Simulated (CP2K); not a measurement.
# BP2H6Cl (SMILES P[B@@H-]([P@@H3+])Cl) at IPEA1-xTB

What is the vertical ionisation energy of BP2H6Cl at IPEA1-xTB? 

The results are computed with CP2K 2026.2.

2 further runs of the same task are left out: 1 that didn't finish, 1 set aside as unsound or not needed.

## 1. The structure to begin with

The species is BP2H6Cl (10 atoms), meant as a singlet with charge 0. SMILES: `P[B@@H-]([P@@H3+])Cl`. Geometry: relaxed at GFN2-xTB. This is one conformer, not always the lowest.

Bond lengths: P1–B2 1.974 Å, B2–P3 1.932 Å, B2–Cl4 1.863 Å, P1–H5 1.383 Å, P1–H6 1.387 Å, B2–H7 1.180 Å, P3–H8 1.374 Å, P3–H9 1.377 Å, P3–H10 1.397 Å. Some angles: P1–B2–P3 107.4°, P1–B2–Cl4 110.6°, P3–B2–Cl4 89.5°, P1–B2–H7 118.5°, P3–B2–H7 114.1°, Cl4–B2–H7 113.0°, B2–P1–H5 96.0°, B2–P1–H6 95.6°, B2–P3–H8 110.6°, B2–P3–H9 114.3°.

## 2. Energy and forces at IPEA1-xTB

File mol.inp:

```
&GLOBAL
  PROJECT mol
  RUN_TYPE ENERGY_FORCE
  PRINT_LEVEL MEDIUM
&END GLOBAL

&FORCE_EVAL
  METHOD QS
  &DFT
    &QS
      METHOD XTB
      EPS_DEFAULT 1.0E-10
      &XTB
        GFN_TYPE TBLITE
        &TBLITE
          METHOD IPEA1
        &END TBLITE
        CHECK_ATOMIC_CHARGES F
      &END XTB
    &END QS
    &POISSON
      PERIODIC NONE
      POISSON_SOLVER ANALYTIC
    &END POISSON
    &SCF
      SCF_GUESS ATOMIC
      EPS_SCF 1.0E-06
      MAX_SCF 150
      ADDED_MOS 2
      &DIAGONALIZATION
        ALGORITHM STANDARD
      &END DIAGONALIZATION
      &MIXING
        METHOD DIRECT_P_MIXING
        ALPHA 0.4
      &END MIXING
      &SMEAR ON
        METHOD FERMI_DIRAC
        ELECTRONIC_TEMPERATURE [K] 300
      &END SMEAR
    &END SCF
    &PRINT
      &MOMENTS
        PERIODIC F
        REFERENCE COM
        MAX_MOMENT 1
      &END MOMENTS
      &MO ON
        ENERGIES T
        OCCUPATION_NUMBERS T
        NDIGITS 6
        &EACH
          QS_SCF 0
        &END EACH
        ADD_LAST NUMERIC
      &END MO
      &HIRSHFELD OFF
      &END HIRSHFELD
    &END PRINT
  &END DFT
  &SUBSYS
    &CELL
      ABC 15.8 15.8 16
      PERIODIC NONE
    &END CELL
    &COORD
      UNIT bohr
      P     -3.2511604     1.2727116    -0.7970298
      B      0.4215601     0.6912051    -1.0872161
      P      1.4074680    -1.4587741     1.6945552
      Cl     1.0874429    -1.9468903    -3.3209858
      H     -3.5160622     2.4968195    -3.0909494
      H     -3.0509061     3.5336745     0.5144401
      H      1.7564248     2.4499165    -1.3952037
      H     -0.0974343    -3.5725272     1.7935769
      H      3.7462687    -2.5629411     1.4154994
      H      1.4964174    -0.9031946     4.2733133
    &END COORD
    &TOPOLOGY
      &CENTER_COORDINATES
      &END CENTER_COORDINATES
    &END TOPOLOGY
  &END SUBSYS
  &PRINT
    &FORCES ON
    &END FORCES
  &END PRINT
&END FORCE_EVAL
```

Run with:

```
$ OMP_NUM_THREADS=1 cp2k.psmp -i mol.inp -o mol.out
```

Standard output:

```text
CP2K| version string:                                       CP2K version 2026.2
[...]
 GLOBAL| Method name                                                        CP2K
[...]
 GLOBAL| Run type                                                   ENERGY_FORCE
[...]
                             - Atoms:                                         10
[...]
                             - Spherical basis functions:                     44
[...]
 Number of electrons:                                                         26
[...]
  *** SCF run converged in    14 steps ***
[...]
  Fermi energy:                                                -0.27669781501273
[...]
 TB_DIPOLE| Moment [Debye]          1.34494383      -1.25068336       3.88037504
 TB_DIPOLE| Derivative [a.u.]       0.00000000       0.00000000       0.00000000
[...]
 ENERGY| Total FORCE_EVAL ( QS ) energy [hartree]            -14.459475883221383
 FORCES| Atomic forces [hartree/bohr]
 FORCES|   Atom     x               y               z               |f|
 FORCES|      1  1.55487789E-02  1.11800832E-02 -4.69255970E-03   1.97174771E-02
 FORCES|      2 -1.05809289E-02 -2.17139437E-02 -1.44443505E-02   2.81441054E-02
 FORCES|      3  6.23936958E-03 -1.48445046E-02  1.89255397E-02   2.48488451E-02
 FORCES|      4 -6.50300100E-03  1.97173125E-02  1.53954920E-02   2.58472940E-02
 FORCES|      5 -1.55459265E-03 -3.92711520E-03  4.60650812E-03   6.24971272E-03
 FORCES|      6 -3.66011501E-03 -7.81723588E-03 -2.04432638E-03   8.87045032E-03
 FORCES|      7  5.13680903E-03  6.81073296E-03 -3.44222850E-03   9.19901231E-03
 FORCES|      8  4.79793403E-03  7.47929670E-03 -1.68663782E-03   9.04460045E-03
 FORCES|      9 -8.43971917E-03  3.81501419E-03  7.39546504E-04   9.29140043E-03
 FORCES|     10 -9.84534793E-04 -6.99640212E-04 -1.33569835E-02   1.34114806E-02
 FORCES| Sum    -1.77592316E-16 -6.10405823E-17 -4.16333634E-17
 FORCES| Total atomic force                                       1.92349474E-16
[...]
```

It took 0.46 s on 1 thread of Arm Neoverse N1, shared host; peak memory 0.14 GiB.

## 3. The doublet cation at the same level

File gas.inp:

```
&GLOBAL
    PROJECT_NAME gas
    RUN_TYPE ENERGY_FORCE
    PRINT_LEVEL MEDIUM
&END GLOBAL

&FORCE_EVAL
    METHOD QS
    &DFT
        CHARGE 1
        MULTIPLICITY 2
        UKS T
        # Quickstep
        &QS
            METHOD XTB
            EPS_DEFAULT 1.0E-10
            &XTB
                GFN_TYPE TBLITE
                &TBLITE
                    METHOD IPEA1
                &END TBLITE
                CHECK_ATOMIC_CHARGES F
            &END XTB
        &END QS
        # cluster boundary conditions
        &POISSON
            PERIODIC NONE
            POISSON_SOLVER ANALYTIC
        &END POISSON
        &SCF
            SCF_GUESS ATOMIC
            EPS_SCF 1.0E-06
            MAX_SCF 150
            ADDED_MOS 8
            &DIAGONALIZATION
                ALGORITHM STANDARD
            &END DIAGONALIZATION
            &MIXING
                METHOD DIRECT_P_MIXING
                ALPHA 0.4
            &END MIXING
        &END SCF
        &PRINT
            &MOMENTS
                PERIODIC F
                REFERENCE COM
                MAX_MOMENT 1
            &END MOMENTS
            &MO ON
                ENERGIES T
                OCCUPATION_NUMBERS T
                NDIGITS 6
                &EACH
                    QS_SCF 0
                &END EACH
                ADD_LAST NUMERIC
            &END MO
            &HIRSHFELD OFF
            &END HIRSHFELD
        &END PRINT
    &END DFT
    &SUBSYS
        # vacuum box
        &CELL
            ABC [angstrom] 15.8 15.8 16
            PERIODIC NONE
        &END CELL
        &COORD
            UNIT bohr
            P     -3.2511604     1.2727116    -0.7970298
            B      0.4215601     0.6912051    -1.0872161
            P      1.4074680    -1.4587741     1.6945552
            Cl     1.0874429    -1.9468903    -3.3209858
            H     -3.5160622     2.4968195    -3.0909494
            H     -3.0509061     3.5336745     0.5144401
            H      1.7564248     2.4499165    -1.3952037
            H     -0.0974343    -3.5725272     1.7935769
            H      3.7462687    -2.5629411     1.4154994
            H      1.4964174    -0.9031946     4.2733133
        &END COORD
        &TOPOLOGY
            &CENTER_COORDINATES
            &END CENTER_COORDINATES
        &END TOPOLOGY
    &END SUBSYS
    &PRINT
        &FORCES ON
        &END FORCES
    &END PRINT
&END FORCE_EVAL
```

Run with:

```
$ OMP_NUM_THREADS=1 cp2k.psmp gas.inp > gas.out
```

Standard output:

```text
CP2K| version string:                                       CP2K version 2026.2
[...]
 GLOBAL| Method name                                                        CP2K
[...]
 GLOBAL| Run type                                                   ENERGY_FORCE
[...]
                             - Atoms:                                         10
[...]
                             - Spherical basis functions:                     44
[...]
 Number of electrons:                                                         13
[...]
  *** SCF run converged in    17 steps ***
[...]
  Fermi energy:                                                -0.60791632522465
[...]
 TB_DIPOLE| Moment [Debye]         -0.23644703       1.29549804       3.42026400
 TB_DIPOLE| Derivative [a.u.]       0.00000000       0.00000000       0.00000000
[...]
 ENERGY| Total FORCE_EVAL ( QS ) energy [hartree]            -13.950002051253618
 FORCES| Atomic forces [hartree/bohr]
 FORCES|   Atom     x               y               z               |f|
 FORCES|      1  2.70849071E-02  2.89136185E-02 -1.27388926E-02   4.16157292E-02
 FORCES|      2  1.55236663E-02 -5.69331012E-02 -1.75723628E-02   6.15723165E-02
 FORCES|      3  5.61116569E-03 -1.84617537E-02  2.59035983E-02   3.23004325E-02
 FORCES|      4 -1.29552758E-02  3.51241431E-02  2.10802386E-02   4.29641835E-02
 FORCES|      5 -1.15594455E-02 -5.42543576E-03  3.50485488E-03   1.32416064E-02
 FORCES|      6 -1.10186943E-02 -8.02278989E-03  9.22452531E-04   1.36611749E-02
 FORCES|      7 -8.19629441E-03  1.18723176E-02 -5.42854155E-03   1.54142866E-02
 FORCES|      8  3.84116103E-03  6.38353075E-03 -1.74380695E-03   7.65146036E-03
 FORCES|      9 -6.96176112E-03  5.30009812E-03 -5.77402351E-04   8.76872576E-03
 FORCES|     10 -1.36942896E-03  1.24937255E-03 -1.33501381E-02   1.34782215E-02
 FORCES| Sum     9.82287168E-17 -1.18394877E-16 -1.04083409E-16
 FORCES| Total atomic force                                       1.85740636E-16
[...]
```

Wall time 0.53 s (1 thread of Arm Neoverse N1, shared host); peak memory 0.14 GiB.

## 4. What came out

At IPEA1-xTB:

| quantity | value |
| --- | --- |
| singlet BP2H6Cl: total energy | -14.45948 Eh |
| singlet BP2H6Cl: dipole moment (from atomic charges alone) | 4.29 D |
| singlet BP2H6Cl: HOMO energy | -11.28 eV |
| singlet BP2H6Cl: LUMO energy | -6.63 eV |
| singlet BP2H6Cl: HOMO–LUMO gap | 4.65 eV |
| singlet BP2H6Cl: largest force on an atom | 1.447 eV/Å |
| doublet cation: total energy | -13.95000 Eh |
| doublet cation: HOMO energy (highest over α and β) | -16.72 eV |
| doublet cation: LUMO energy (lowest over α and β) | -16.37 eV |
| doublet cation: largest force on an atom | 3.166 eV/Å |
| vertical ionisation energy (to the doublet cation) | 13.863 eV |

Removing an electron at fixed nuclei costs 13.86 eV (320 kcal/mol). The largest force (singlet BP2H6Cl) is 1.45 eV/Å: the shape isn't a stationary point for this species at this level. No empirical shift is applied, and without it xTB methods put this difference several eV too high. The dipole (singlet BP2H6Cl) comes from point charges on the atoms alone, without atomic dipoles, so it is partial.
